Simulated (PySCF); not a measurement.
# BeH2 (SMILES [H][Be][H]) at B3LYP/def2-SVP

What is the vertical ionisation energy of BeH2 at B3LYP/def2-SVP? The job is set up through a Python script.

The results are computed with PySCF 2.14.0.

### Step 1. The system as given

BeH2 has 3 atoms, charge 0, and is taken as a singlet. As SMILES, `[H][Be][H]`. The shape comes from GFN2-xTB, which is rough for such elements, and wasn't checked as a minimum.

Bond lengths: Be1–H2 1.279 Å, Be1–H3 1.279 Å. Angles: H2–Be1–H3 179.9°.

### Step 2. A single-point energy at B3LYP/def2-SVP

run.py reads:

```python
# BeH2
from pyscf import gto, dft

system = gto.M(
    atom='''
Be    -0.001587    -0.000907    -0.000057
H     -0.034355    -0.043029     2.417186
H      0.035961     0.043936    -2.417149
''',
    unit='bohr',
    max_memory=1860,
    basis='def2-svp',
    verbose=3,
)

ks = dft.RKS(system)
ks.xc = 'b3lyp'
ks.conv_tol = 1e-10
ks.grids.level = 5
ks.kernel()
if not ks.converged:
    ks = ks.newton().run(ks.mo_coeff, ks.mo_occ)

energy = ks.e_tot
print(f'total energy: {energy:.8f} hartree')
```

Started as:

```console
$ OMP_NUM_THREADS=1 python run.py
```

Standard output:

```text
converged SCF energy = -15.9024202360462
total energy: -15.90242024 hartree
```

Run time: 1.4 s. Hardware: 1 thread of Arm Neoverse V1, shared host; peak memory 0.17 GiB.

### Step 3. The doublet cation, same level

calc.py reads:

```python
from pyscf import gto, dft

system = gto.M(
    atom=[
    ('Be', (-0.000840, -0.000480, -0.000030)),
    ('H', (-0.018180, -0.022770, 1.279120)),
    ('H', (0.019030, 0.023250, -1.279100)),
],
    spin=1,
    verbose=3,
    charge=1,
    basis='def2-svp',
    max_memory=1860,
)

mf = dft.UKS(system, xc='b3lyp')
mf.grids.level = 5
mf.conv_tol = 1e-10
mf.kernel()
if not mf.converged:
    mf = mf.newton().run(mf.mo_coeff, mf.mo_occ)

e_tot = mf.e_tot
print('Final energy', e_tot)
```

Started as:

```console
$ OMP_NUM_THREADS=1 python calc.py
```

Standard output:

```text
converged SCF energy = -15.4591855775316  <S^2> = 0.76200314  2S+1 = 2.0119673
Final energy -15.459185577531613
```

Wall time 2.2 s (1 thread of Arm Neoverse V1, shared host); peak memory 0.18 GiB.

### Step 4. Outcome

Level: B3LYP/def2-SVP.

| quantity | value |
| --- | --- |
| singlet BeH2: total energy | -15.90242 Eh |
| singlet BeH2: dipole moment | 0.00 D |
| singlet BeH2: HOMO energy | -8.75 eV |
| singlet BeH2: LUMO energy | -0.98 eV |
| singlet BeH2: HOMO–LUMO gap | 7.77 eV |
| doublet cation: total energy | -15.45919 Eh |
| doublet cation: HOMO energy (highest over α and β) | -17.66 eV |
| doublet cation: LUMO energy (lowest over α and β) | -15.44 eV |
| doublet cation: ⟨S²⟩ | 0.762 |
| vertical ionisation energy (to the doublet cation) | 12.061 eV |

In words: Removing an electron at fixed nuclei costs 12.06 eV (1164 kJ/mol). −ε(HOMO) before ionisation, 8.75 eV, is 3.31 eV below this ionisation energy. Mulliken charges (doublet cation) run from +0.16 on H3 to +0.69 on Be1; they depend strongly on the basis.
